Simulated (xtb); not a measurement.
**A workflow on triplet C3H6OSi**

We compute a structure relaxation (triplet C3H6OSi, GFN2-xTB), then vibrational wavenumbers (triplet C3H6OSi, GFN2-xTB) of C3H6OSi. 

The results are computed with xtb 6.7.1.

6 further runs of the same task are left out: 6 set aside as unsound or not needed.

### 1 The system as given

The species is C3H6OSi (11 atoms), meant as a triplet with charge 0. SMILES of the parent species: `CC#C[SiH2]O`. The shape comes from a force field and isn't a relaxed structure. This is one conformer, not always the lowest. That shape belongs to the parent species and isn't relaxed for this state. The run starts from this shape.

Bond lengths: C1–C2 1.495 Å, C2–C3 1.207 Å, C3–Si4 1.895 Å, Si4–O5 1.707 Å, C1–H6 1.022 Å, C1–H7 1.081 Å, C1–H8 1.103 Å, Si4–H9 1.532 Å, Si4–H10 1.406 Å, O5–H11 0.966 Å. Some angles: C1–C2–C3 178.8°, C2–C3–Si4 175.5°, C3–Si4–O5 107.6°, C2–C1–H6 111.9°, C2–C1–H7 108.1°, C2–C1–H8 106.0°, C3–Si4–H9 107.1°, C3–Si4–H10 113.1°, O5–Si4–H9 107.4°, O5–Si4–H10 111.0°.

### 2 A geometry optimisation at GFN2-xTB (run 1)

The input, mol.xyz:

```xyz
11

C     -0.31760000    -1.90180000     1.62060000
C     -0.08930000    -0.70850000     0.74900000
C      0.11380000     0.24270000     0.03360000
Si     0.57590000     1.72090000    -1.05840000
O     -0.19610000     1.51030000    -2.56580000
H      0.56010000    -2.34990000     1.89060000
H     -0.97990000    -2.57700000     1.09800000
H     -0.83670000    -1.52650000     2.51850000
H     -0.02800000     2.96830000    -0.40600000
H      1.96400000     1.87380000    -1.21980000
H     -0.70080000     0.69050000    -2.63970000
```

Run with:

```
$ xtb mol.xyz --uhf 2 -o tight | tee run.log
```

The program printed:

```text
* xtb version 6.7.1
[...]
          :  # basis functions                  32          :
[...]
          :  # electrons                        28          :
[...]
          :  Hamiltonian                  GFN2-xTB          :
[...]
          :  net charge                          0          :
          :  unpaired electrons                  2          :
[...]
   *** convergence criteria satisfied after 23 iterations ***
[...]
   *** GEOMETRY OPTIMIZATION CONVERGED AFTER 34 ITERATIONS ***
[...]
   *** convergence criteria satisfied after 3 iterations ***
[...]
         ::                     SUMMARY                     ::
         :::::::::::::::::::::::::::::::::::::::::::::::::::::
         :: total energy             -15.104226397285 Eh    ::
         :: gradient norm              0.000361537488 Eh/a0 ::
         :: HOMO-LUMO gap              2.077659469719 eV    ::
         ::.................................................::
         :: SCC energy               -15.300113088663 Eh    ::
         :: -> isotropic ES            0.037256878087 Eh    ::
         :: -> anisotropic ES          0.002789803238 Eh    ::
         :: -> anisotropic XC          0.005412357368 Eh    ::
         :: -> dispersion             -0.005941221071 Eh    ::
         :: repulsion energy           0.195886691378 Eh    ::
         :: add. restraining           0.000000000000 Eh    ::
         :: total charge               0.000000000000 e     ::
         :::::::::::::::::::::::::::::::::::::::::::::::::::::
[...]
        15        1.0000           -0.2797449              -7.6122 (HOMO)
        16                         -0.2033923              -5.5346 (LUMO)
[...]
     #   Z          covCN         q      C6AA      α(0)
     1   6 C        3.755    -0.091    22.285     6.731
     2   6 C        1.962    -0.066    32.856     9.257
     3   6 C        1.865    -0.137    35.001     9.556
     4  14 Si       3.490     0.476   101.609    19.530
     5   8 O        1.576    -0.490    22.738     6.434
     6   1 H        0.924     0.054     2.270     2.356
     7   1 H        0.925     0.062     2.175     2.306
     8   1 H        0.924     0.064     2.152     2.294
     9   1 H        0.915    -0.088     5.150     3.549
    10   1 H        0.919    -0.075     4.750     3.409
    11   1 H        0.809     0.290     0.751     1.361
[...]
     #   Z sym  total        # sym  WBO       # sym  WBO       # sym  WBO
 ---------------------------------------------------------------------------
     1   6 C    3.990 --     2 C    1.036     7 H    0.959     8 H    0.953
                             6 H    0.934
     2   6 C    3.385 --     3 C    2.098     1 C    1.036     4 Si   0.127
     3   6 C    3.371 --     2 C    2.098     4 Si   1.006
     4  14 Si   4.025 --     5 O    1.143     3 C    1.006    10 H    0.870
                             9 H    0.828     2 C    0.127
     5   8 O    2.156 --     4 Si   1.143    11 H    0.898
     6   1 H    0.994 --     1 C    0.934
     7   1 H    0.995 --     1 C    0.959
     8   1 H    0.995 --     1 C    0.953
     9   1 H    0.989 --     4 Si   0.828
    10   1 H    0.993 --     4 Si   0.870
    11   1 H    0.916 --     5 O    0.898
[...]
molecular dipole:
                 x           y           z       tot (Debye)
 q only:       -0.011      -0.247       0.270
   full:        0.091      -0.277       0.122       0.804
molecular quadrupole (traceless):
[...]
          | TOTAL ENERGY              -15.104226397285 Eh   |
          | GRADIENT NORM               0.000361537488 Eh/α |
          | HOMO-LUMO GAP               2.077659469719 eV   |
           -------------------------------------------------
[...]
```

Standard error:

```text
normal termination of xtb
```

It also wrote xtbopt.xyz:

```text
11
 energy: -15.104226397285 gnorm: 0.000361537488 xtb: 6.7.1
C           -0.04097932353023       -1.65829720153438        1.30523636777330
C           -1.06298612599759       -0.64945070493745        0.95243074523141
C           -0.90259346664572        0.42477587916496        0.25364141352142
Si           0.36101019832457        1.38488522164145       -0.72232104151433
O            0.07137902962942        1.16706482007332       -2.31293832657763
H            0.94427634972313       -1.40988264289072        0.89193341410855
H           -0.34621292160926       -2.63132721413616        0.92085382089159
H            0.04339378538142       -1.70656958737685        2.39126409238098
H            0.01242679108352        2.75436958130726       -0.30544257574603
H            1.80224720851687        1.15120785093687       -0.69954267850383
H           -0.81656152487573        1.11602399775231       -2.65451523156534
```

It took 0.26 s on 1 thread of Intel Xeon Platinum 8488C (Sapphire Rapids), shared host.

Step by step:

| step | energy from the first frame kept (eV) |
| --- | --- |
| 0 | 0.0000 |
| 2 | -0.8577 |
| 4 | -1.0700 |
| 6 | -1.2224 |
| 8 | -1.2737 |
| 10 | -1.3052 |
| 12 | -1.3644 |
| 14 | -1.4278 |
| 16 | -1.4740 |
| 18 | -1.5195 |
| 20 | -1.5516 |
| 22 | -1.5621 |
| 24 | -1.5671 |
| 26 | -1.5696 |
| 28 | -1.5701 |
| 30 | -1.5702 |
| 32 | -1.5703 |
| 33 | -1.5703 |

After the run. Bond lengths: C1–C2 1.479 Å, C2–C3 1.292 Å, C3–Si4 1.863 Å, Si4–O5 1.631 Å, C1–H6 1.097 Å, C1–H7 1.090 Å, C1–H8 1.090 Å, Si4–H9 1.473 Å, Si4–H10 1.460 Å, O5–H11 0.953 Å. Some angles: C1–C2–C3 127.6°, C2–C3–Si4 142.8°, C3–Si4–O5 108.8°, C2–C1–H6 112.1°, C2–C1–H7 109.4°, C2–C1–H8 108.7°, C3–Si4–H9 99.8°, C3–Si4–H10 125.4°, O5–Si4–H9 111.0°, O5–Si4–H10 99.7°.

### 3 Multiplicity 3: the harmonic vibrations at GFN2-xTB (run 2)

The input, struc.xyz:

```xyz
11
C3H6OSi
C     -0.04098    -1.65830     1.30524
C     -1.06299    -0.64945     0.95243
C     -0.90259     0.42478     0.25364
Si     0.36101     1.38488    -0.72232
O      0.07138     1.16706    -2.31294
H      0.94428    -1.40988     0.89193
H     -0.34621    -2.63133     0.92085
H      0.04339    -1.70657     2.39126
H      0.01243     2.75437    -0.30544
H      1.80225     1.15121    -0.69954
H     -0.81656     1.11602    -2.65452
```

Run with:

```
$ xtb struc.xyz --chrg 0 --uhf 2 --hess --gfn 2 -P 1 | tee xtb.out
```

The program printed (excerpt; [...] marks lines left out):

```text
* xtb version 6.7.1
[...]
          :  # basis functions                  32          :
[...]
          :  # electrons                        28          :
[...]
          :  Hamiltonian                  GFN2-xTB          :
[...]
          :  net charge                          0          :
          :  unpaired electrons                  2          :
[...]
   *** convergence criteria satisfied after 13 iterations ***
[...]
         ::                     SUMMARY                     ::
         :::::::::::::::::::::::::::::::::::::::::::::::::::::
         :: total energy             -15.104226394403 Eh    ::
         :: gradient norm              0.000363761298 Eh/a0 ::
         :: HOMO-LUMO gap              2.077654175393 eV    ::
         ::.................................................::
         :: SCC energy               -15.300110708365 Eh    ::
         :: -> isotropic ES            0.037257223571 Eh    ::
         :: -> anisotropic ES          0.002789829606 Eh    ::
         :: -> anisotropic XC          0.005412405244 Eh    ::
         :: -> dispersion             -0.005941204546 Eh    ::
         :: repulsion energy           0.195884313962 Eh    ::
         :: add. restraining           0.000000000000 Eh    ::
         :: total charge               0.000000000000 e     ::
         :::::::::::::::::::::::::::::::::::::::::::::::::::::
[...]
        15        1.0000           -0.2797465              -7.6123 (HOMO)
        16                         -0.2033942              -5.5346 (LUMO)
[...]
molecular dipole:
                 x           y           z       tot (Debye)
 q only:       -0.011      -0.247       0.270
   full:        0.091      -0.277       0.122       0.804
molecular quadrupole (traceless):
[...]
          | TOTAL ENERGY              -15.104226394410 Eh   |
          | TOTAL ENTHALPY            -15.022263648059 Eh   |
          | TOTAL FREE ENERGY         -15.062715956297 Eh   |
          | GRADIENT NORM               0.000363660854 Eh/α |
[...]
```

Standard error:

```text
normal termination of xtb
```

It took 0.44 s on 1 thread of Intel Xeon Platinum 8488C (Sapphire Rapids), shared host.

### 4 What came out

| quantity | value |
| --- | --- |
| run 1, GFN2-xTB: total energy at the end | -15.10423 Eh |
| run 1, GFN2-xTB: dipole moment | 0.80 D |
| run 1, GFN2-xTB: HOMO energy (partly filled) | -7.61 eV |
| run 1, GFN2-xTB: LUMO energy | -5.53 eV |
| run 1, GFN2-xTB: dispersion energy | -15.60 kJ/mol |
| run 1, GFN2-xTB: mean polarisability (D4 model) | 66.8 bohr³ |
| multiplicity 3: total energy | -15.10423 Eh |
| multiplicity 3: dipole moment | 0.80 D |
| multiplicity 3: HOMO energy (partly filled) | -7.61 eV |
| multiplicity 3: LUMO energy | -5.53 eV |
| multiplicity 3: dispersion energy | -15.60 kJ/mol |
| multiplicity 3: mean polarisability (D4 model) | 66.8 bohr³ |
| multiplicity 3: lowest harmonic wavenumber | 55 cm⁻¹ |
| multiplicity 3: highest harmonic wavenumber | 3682 cm⁻¹ |
| multiplicity 3: zero-point energy | 192.2 kJ/mol |

**Reading.** The optimisation (run 1, GFN2-xTB) took 34 steps and changed the energy by -1.570 eV. All 27 modes (multiplicity 3) are real, so the shape is a minimum at this level.
